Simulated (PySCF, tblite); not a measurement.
**C3H7B3N radical: geometry, infrared bands and EPR parameters**

Wanted: the infrared bands and EPR parameters of C3H7B3N radical (`[BH]N(B)B(C)C#C`), by calculation.

Computed with tblite 0.8.0 and PySCF 2.14.0, with density-fitted response routines of our own, on a single molecule in the gas phase. Atoms are numbered from 0 throughout.

## (1) The molecule as given

14 atoms, charge 0, multiplicity 2; geometry from: force field or distance geometry start.

Bonds of the start (Å): B0–N1 1.51, N1–B2 1.54, N1–B3 1.54, B3–C4 1.59, B3–C5 1.54, C5–C6 1.21, B0–H7 1.18, B2–H8 1.19, B2–H9 1.18, C4–H10 1.10, C4–H11 1.11, C4–H12 1.11, C6–H13 1.06.

## (2) Relaxing the molecule with GFN2-xTB

What the job is given:

```
{"job": {"kind": "relax", "xc": "GFN2-xTB", "basis": "xTB"}, "charge": 0, "multiplicity": 2}
B     -1.616300     1.383800    -0.610900
N     -1.265200    -0.014300    -0.152000
B     -1.668500    -0.166300     1.322700
B      0.250900    -0.232200    -0.288400
C      0.781300    -1.469200    -1.129300
C      1.273300     0.677300     0.419300
C      2.078500     1.397200     0.966200
H     -1.436200     1.715300    -1.728000
H     -2.785500    -0.479100     1.565200
H     -1.108600     0.436200     2.168800
H      1.374800    -2.144900    -0.490100
H     -0.077900    -2.033800    -1.559800
H      1.414900    -1.092700    -1.954500
H      2.783900     2.022200     1.448700
```

On the command line:

```console
> OMP_NUM_THREADS=1 python probes_run.py task.json out
```

One launch serves the whole session: the jobs run in the order shown.

Standard output:

```text
step      E/eV     max force
  0    -447.87175    3.285
  1    -448.24411    2.346
  2    -448.57856    4.254
  3    -448.78555    3.564
  4    -448.86658    2.221
  5    -448.96646    0.970
  6    -449.03199    0.747
  7    -449.06485    0.626
  8    -449.10717    0.462
  9    -449.12993    0.418
 10    -449.15403    0.403
 11    -449.17924    0.557
 12    -449.21643    0.613
 13    -449.25083    0.523
 14    -449.28412    0.567
 15    -449.32563    0.707
 16    -449.38020    1.085
 17    -449.43968    1.211
 18    -449.51751    0.622
 19    -449.54416    0.441
 20    -449.56861    0.389
 21    -449.58330    0.404
 22    -449.59544    0.251
 23    -449.60527    0.240
 24    -449.61198    0.270
 25    -449.63279    0.395
 26    -449.64971    0.396
 27    -449.66325    0.274
 28    -449.66944    0.263
 29    -449.67428    0.189
 30    -449.67996    0.231
 31    -449.68667    0.218
 32    -449.69456    0.231
 33    -449.70259    0.183
 34    -449.70948    0.207
 35    -449.71551    0.177
 36    -449.72087    0.157
 37    -449.72572    0.142
 38    -449.73103    0.209
 39    -449.73675    0.235
 40    -449.74218    0.164
 41    -449.74651    0.153
 42    -449.74990    0.157
 43    -449.75306    0.158
 44    -449.75717    0.111
 45    -449.76052    0.177
 46    -449.76268    0.130
 47    -449.76602    0.126
 48    -449.77018    0.125
 49    -449.77350    0.218
 50    -449.77808    0.266
 51    -449.78294    0.213
 52    -449.78662    0.226
 53    -449.78848    0.198
 54    -449.79054    0.135
 55    -449.79222    0.160
 56    -449.79460    0.134
 57    -449.79616    0.082
 58    -449.79695    0.073
 59    -449.79731    0.057
 60    -449.79774    0.041
 61    -449.79827    0.061
 62    -449.79881    0.056
 63    -449.79925    0.055
 64    -449.79957    0.044
 65    -449.79985    0.042
 66    -449.80017    0.048
 67    -449.80055    0.050
 68    -449.80096    0.053
 69    -449.80130    0.054
 70    -449.80157    0.047
 71    -449.80178    0.039
 72    -449.80202    0.036
 73    -449.80228    0.047
 74    -449.80249    0.041
 75    -449.80264    0.029
 76    -449.80275    0.023
 77    -449.80284    0.039
 78    -449.80292    0.043
 79    -449.80298    0.031
 80    -449.80302    0.015
 81    -449.80304    0.014
 82    -449.80306    0.017
 83    -449.80309    0.026
 84    -449.80317    0.035
 85    -449.80331    0.048
 86    -449.80355    0.077
 87    -449.80389    0.097
 88    -449.80429    0.094
 89    -449.80469    0.059
 90    -449.80505    0.051
 91    -449.80542    0.059
 92    -449.80587    0.095
 93    -449.80619    0.100
 94    -449.80674    0.062
 95    -449.80716    0.054
 96    -449.80777    0.081
 97    -449.80807    0.065
 98    -449.80838    0.061
 99    -449.80883    0.116
100    -449.80916    0.072
101    -449.80950    0.042
102    -449.80995    0.055
103    -449.81049    0.056
104    -449.81130    0.055
105    -449.81190    0.067
106    -449.81268    0.083
107    -449.81280    0.157
108    -449.81386    0.117
109    -449.81438    0.110
110    -449.81554    0.119
111    -449.81766    0.162
112    -449.81905    0.172
113    -449.82117    0.181
114    -449.82863    0.445
115    -449.83718    0.421
116    -449.84596    0.499
117    -449.83994    0.599
118    -449.85968    0.311
119    -449.86294    0.285
120    -449.86824    0.189
121    -449.87075    0.202
122    -449.87610    0.245
123    -449.87860    0.138
124    -449.88202    0.132
125    -449.88574    0.212
126    -449.88793    0.161
127    -449.88942    0.084
128    -449.89153    0.123
129    -449.89353    0.134
130    -449.89608    0.150
131    -449.89919    0.159
132    -449.90147    0.134
133    -449.90324    0.122
134    -449.90416    0.184
135    -449.90332    0.238
136    -449.90577    0.184
137    -449.90665    0.210
138    -449.90786    0.083
139    -449.90835    0.077
140    -449.90886    0.049
141    -449.90942    0.065
142    -449.90971    0.087
143    -449.91004    0.062
144    -449.91049    0.051
145    -449.91068    0.034
146    -449.91098    0.058
147    -449.91121    0.063
148    -449.91159    0.088
149    -449.91191    0.060
150    -449.91278    0.046
151    -449.91315    0.047
152    -449.91385    0.049
153    -449.91436    0.051
154    -449.91490    0.055
155    -449.91526    0.090
156    -449.91550    0.071
157    -449.91569    0.045
158    -449.91590    0.060
159    -449.91618    0.062
160    -449.91662    0.080
161    -449.91691    0.063
162    -449.91725    0.036
163    -449.91748    0.037
164    -449.91769    0.059
165    -449.91788    0.055
166    -449.91809    0.054
167    -449.91829    0.046
168    -449.91850    0.046
169    -449.91871    0.054
170    -449.91890    0.040
171    -449.91902    0.018
172    -449.91909    0.016
173    -449.91912    0.011
174    -449.91913    0.009
```

Step by step: (not every step is listed)

```
step  energy from step 0 (eV)  largest force (eV/Å)
   0                   0.0000                3.2852
   1                  -0.3724                2.3456
   2                  -0.7068                4.2540
   3                  -0.9138                3.5638
   4                  -0.9948                2.2208
   5                  -1.0947                0.9701
   6                  -1.1602                0.7472
   7                  -1.1931                0.6265
   8                  -1.2354                0.4621
  24                  -1.7402                0.2699
  40                  -1.8704                0.1637
  56                  -1.9228                0.1344
  72                  -1.9303                0.0358
  88                  -1.9325                0.0940
 104                  -1.9395                0.0549
 120                  -1.9965                0.1890
 136                  -2.0340                0.1837
 152                  -2.0421                0.0487
 168                  -2.0467                0.0465
 169                  -2.0470                0.0537
 170                  -2.0471                0.0399
 171                  -2.0473                0.0177
 172                  -2.0473                0.0155
 173                  -2.0474                0.0114
 174                  -2.0474                0.0091
```

Close pairs (by a distance rule), those that changed most:

```
  bond  before (Å)  after (Å)  change (Å)
 B0–B2       2.479      1.746      -0.732
 B0–N1       1.513      1.340      -0.173
 N1–B3       1.538      1.408      -0.130
C4–H11       1.115      1.087      -0.027
 B0–H7       1.179      1.152      -0.027
 B3–C5       1.541      1.516      -0.025
C4–H12       1.106      1.088      -0.018
 N1–B2       1.536      1.550      +0.014
```

The end geometry stands in the next job.

## (3) Vibrational analysis with GFN2-xTB

What the job is given:

```
{"job": {"kind": "ir", "xc": "GFN2-xTB", "basis": "xTB"}, "charge": 0, "multiplicity": 2}
B     -2.176174     0.027703    -0.337609
N     -0.887290     0.122491     0.014929
B     -1.690511     0.834403     1.133173
B      0.462311    -0.178237    -0.249677
C      0.852555    -1.087818    -1.492015
C      1.538421     0.357035     0.674348
C      2.394449     0.790220     1.402301
H     -2.955956    -0.317318    -1.112452
H     -1.817137     0.258978     2.154765
H     -1.738888     2.012926     1.117621
H      1.071286    -2.099275    -1.150007
H      0.054989    -1.160216    -2.227632
H      1.751276    -0.730865    -1.990530
H      3.139992     1.169502     2.040622
```

Standard output:

```text
mode    cm-1     km/mol
  1      41.4      1.25
  2      60.8      2.34
  3      96.8      0.68
  4     123.5      1.31
  5     172.6      0.23
  6     208.6      0.21
  7     302.5      2.75
  8     326.7      0.48
  9     416.5      2.01
 10     460.5      3.33
 11     467.5      3.98
 12     605.6     66.39
 13     636.2     12.58
 14     670.7     15.91
 15     689.8      8.49
 16     702.0     39.64
 17     777.1      4.37
 18     831.8    119.28
 19     841.3     17.61
 20     872.7     27.57
 21     886.5     41.14
 22    1108.5    147.31
 23    1173.3    123.74
 24    1203.4     85.11
 25    1378.0     13.37
 26    1487.1      0.77
 27    1488.9      8.12
 28    1595.8    451.62
 29    2205.9     48.57
 30    2539.0    157.60
 31    2554.5    187.41
 32    2775.1    117.41
 33    3004.2     29.06
 34    3031.4     29.82
 35    3036.3     32.88
 36    3357.9      2.51
```

The strongest bands and the atoms that carry them (share of the mass-weighted mode):

```
cm⁻¹  km/mol                                 atoms
 832   119.3  H10 36 %, B3 20 %, C4 16 %, H12 15 %
1108   147.3                      B3 71 %, C4 13 %
1173   123.7             B3 32 %, H8 23 %, H9 23 %
1203    85.1             B3 36 %, H8 22 %, H9 21 %
1596   451.6                      N1 57 %, B0 29 %
2539   157.6                      H9 62 %, H8 34 %
2554   187.4             H8 58 %, H9 31 %, B2 11 %
2775   117.4                      H7 89 %, B0 11 %
```

The optimised geometry no longer has the bonds of the starting formula, so what follows describes that rearranged structure.

## (4) EPR parameters: B3LYP/pcH-1

Same as in step 3 but for these lines:

```diff
@@ -1,2 +1,2 @@
-{"job": {"kind": "ir", "xc": "GFN2-xTB", "basis": "xTB"}, "charge": 0, "multiplicity": 2}
+{"job": {"kind": "epr", "basis": "pcH-1"}, "charge": 0, "multiplicity": 2}
 B     -2.176174     0.027703    -0.337609
```

Level: UKS B3LYP, pcH-1 on B C H N, non-relativistic, mean-field spin-orbit, GIAO.

Standard output:

```text
UKS, coarse grid
  cycle   1  E = -247.71674694  |g| = 4.08e-01
  cycle   2  E = -247.62922810  |g| = 5.91e-01
  cycle   3  E = -247.78838026  |g| = 1.70e-01
  cycle   4  E = -247.80163518  |g| = 4.65e-02
  cycle   5  E = -247.80233847  |g| = 3.00e-02
  cycle   6  E = -247.80276799  |g| = 3.98e-03
  cycle   7  E = -247.80277617  |g| = 1.62e-03
  cycle   8  E = -247.80277824  |g| = 5.21e-04
UKS, final grid
  cycle   1  E = -247.80276160  |g| = 5.76e-04
  cycle   2  E = -247.80276144  |g| = 8.68e-04
  cycle   3  E = -247.80276178  |g| = 1.50e-04
  cycle   4  E = -247.80276179  |g| = 6.69e-05
  cycle   5  E = -247.80276179  |g| = 5.77e-05
  cycle   6  E = -247.80276179  |g| = 1.07e-05
E = -247.80276179 Eh   <S^2> = 0.7520 (exact 0.7500)
g shifts (ppm)      1          2          3
  rmc          -110       -110       -110
  gc              4         -5         21
  oz_so        -764        392       1402
  total        -870        276       1313
hyperfine (MHz)  atom isotope    a_iso     a_fc   dipolar eigenvalues
    0   11B     104.10     104.10    -30.06    -29.36     59.42
    1   14N      12.79      12.79     -5.51     -4.91     10.42
    2   11B      11.93      11.93    -28.77    -26.42     55.18
    3   11B      46.76      46.76     -5.24     -4.55      9.79
    4   13C       2.81       2.81     -1.35     -0.95      2.30
    5   13C      -1.81      -1.81     -0.59     -0.40      0.99
    6   13C      -0.41      -0.41     -0.41     -0.16      0.57
    7    1H      70.10      70.10    -13.47     -2.68     16.15
    8    1H     -10.23     -10.23    -14.35     -1.16     15.51
    9    1H       4.18       4.18    -14.48     -0.93     15.41
   10    1H       0.61       0.61     -1.18     -0.78      1.96
   11    1H      -0.67      -0.67     -2.04     -0.81      2.86
   12    1H       0.95       0.95     -1.19     -0.69      1.88
   13    1H       0.08       0.08     -0.53     -0.47      1.00
```

Wall time 45 s (1 thread of Arm Neoverse V1, shared host); peak memory 0.89 GiB.

Principal g values 2.00145, 2.00260, 2.00363; g(iso) = 2.00256, against 2.00232 for a free electron.

Hyperfine couplings, nucleus by nucleus at this fixed geometry (no averaging over rotations):

```
nuclei  isotope  a(iso) (MHz)  a(iso) (G, at g = 2.0023)  largest dipolar term (MHz)
    B0      11B         104.1                       37.1                        59.4
    H7       1H          70.1                       25.0                        16.1
    B3      11B          46.8                       16.7                         9.8
    N1      14N          12.8                        4.6                        10.4
    B2      11B          11.9                        4.3                        55.2
    H8       1H         -10.2                       -3.6                        15.5
    H9       1H           4.2                        1.5                        15.4
    C4      13C           2.8                        1.0                         2.3
    C5      13C          -1.8                       -0.6                         1.0
   H12       1H           0.9                        0.3                         1.9
   H11       1H          -0.7                       -0.2                         2.9
   H10       1H           0.6                        0.2                         2.0
    C6      13C          -0.4                       -0.1                         0.6
   H13       1H           0.1                        0.0                         1.0
```

Mulliken spin populations:

B0 0.48; N1 0.01; B2 0.49; B3 0.04; C4 0.01; C5 0.00; C6 0.00; H7 0.02; H8 -0.02; H9 -0.01; H10 0.00; H11 0.00; H12 0.00; H13 0.00

Orbitals, density, ELF and potential are computed afterwards from the orbital file.

ELF in a plane through or near 10 of the atoms.

Ten even steps from ' ' (0.00) to '@' (1.00):
```
                                                        
                                                        
                                        ....            
                                  ....**@@@@@@==        
                              ::----++@@@@@@@@%%        
            ..::----::..    ..==****##%%@@@@@@##..      
          ..::==**++==::    ..++##%%::##++%%**::        
          ::--==..==..--::  ..****==######**==::        
        ..--****--  **%%##--::%%##%%::%%##**==::        
        --**%%@@%%**##::==%%::==%%%%**++==--::          
        --**%%**::--%%--==%%**%%..++::..                
      ..++%%@@%%--..%%##**====##@@**::                  
      --@@@@@@@@@@++--..  ..**##----####++::            
      --@@@@@@@@@@++      **%%**::--%%%%##==            
        --%%@@@@##..    **@@@@@@%%==++++--..            
            ....        **@@@@@@**....                  
                        ..**%%++::                      
                                                        
                                                        
                                                        
```
The map spans 10.9 Å across and 10.6 Å up, centred on the molecule. Atoms in the plane (x, y in Å): B0 (-2.1, -0.5), N1 (-0.9, 0.0), B2 (-1.8, 1.2), B3 (0.5, -0.2), C4 (1.1, -1.7), C5 (1.4, 0.9), C6 (2.2, 1.9), H7 (-2.8, -1.5), H11 (0.3, -2.5), H13 (2.8, 2.7).

On the surface of density 0.002 e/bohr³ the electrostatic potential runs from -0.76 V near C6 to 1.54 V near H13.

The spin density lies nearest to B0, B2 about 35 % each; N1 8 %; H7, H9 about 6 % each.

## (5) Summary of results

| quantity | value |
| --- | --- |
| strongest single infrared mode (GFN2-xTB) | 1596 cm⁻¹, 452 km/mol |
| zero-point energy (GFN2-xTB) | 60.2 kcal/mol |
| g(iso) (B3LYP) | 2.00256 |
| ⟨S²⟩ | 0.752 (exact 0.75) |
| largest a(iso) | 11B on B0, 104.1 MHz |
| potential on the surface of density 0.002 e/bohr³, 1st and 99th percentile | -0.76 V and 1.54 V |

**Reading.** Relaxing lowered the energy by 2.047 eV in 174 steps; the close pair that moved most is B0–B2, from 2.479 to 1.746 Å. The frame itself reshapes: B0···B2 goes from 2.48 to 1.75 Å. No mode is imaginary among the 36: a minimum at this level. The strongest single mode, at 1596 cm⁻¹, moves mainly N1 and B0. GFN2-xTB is a fitted tight-binding method: band positions and strengths are rough. Its intensities can rank the bands wrongly. The structure rearranged or came apart on optimisation; the results belong to the end geometry, not to the formula as drawn. The largest spin populations lie on B2 (0.49 e), B0 (0.48 e). The isotropic g lies 0.2 ppt above the free-electron value. These values are for one conformer; the search (at its own cheap level) found 2 more, at 0.03, 0.07 kcal/mol (those within 0.05 may be mirror or relabelled copies), and measured spectra average over such forms.
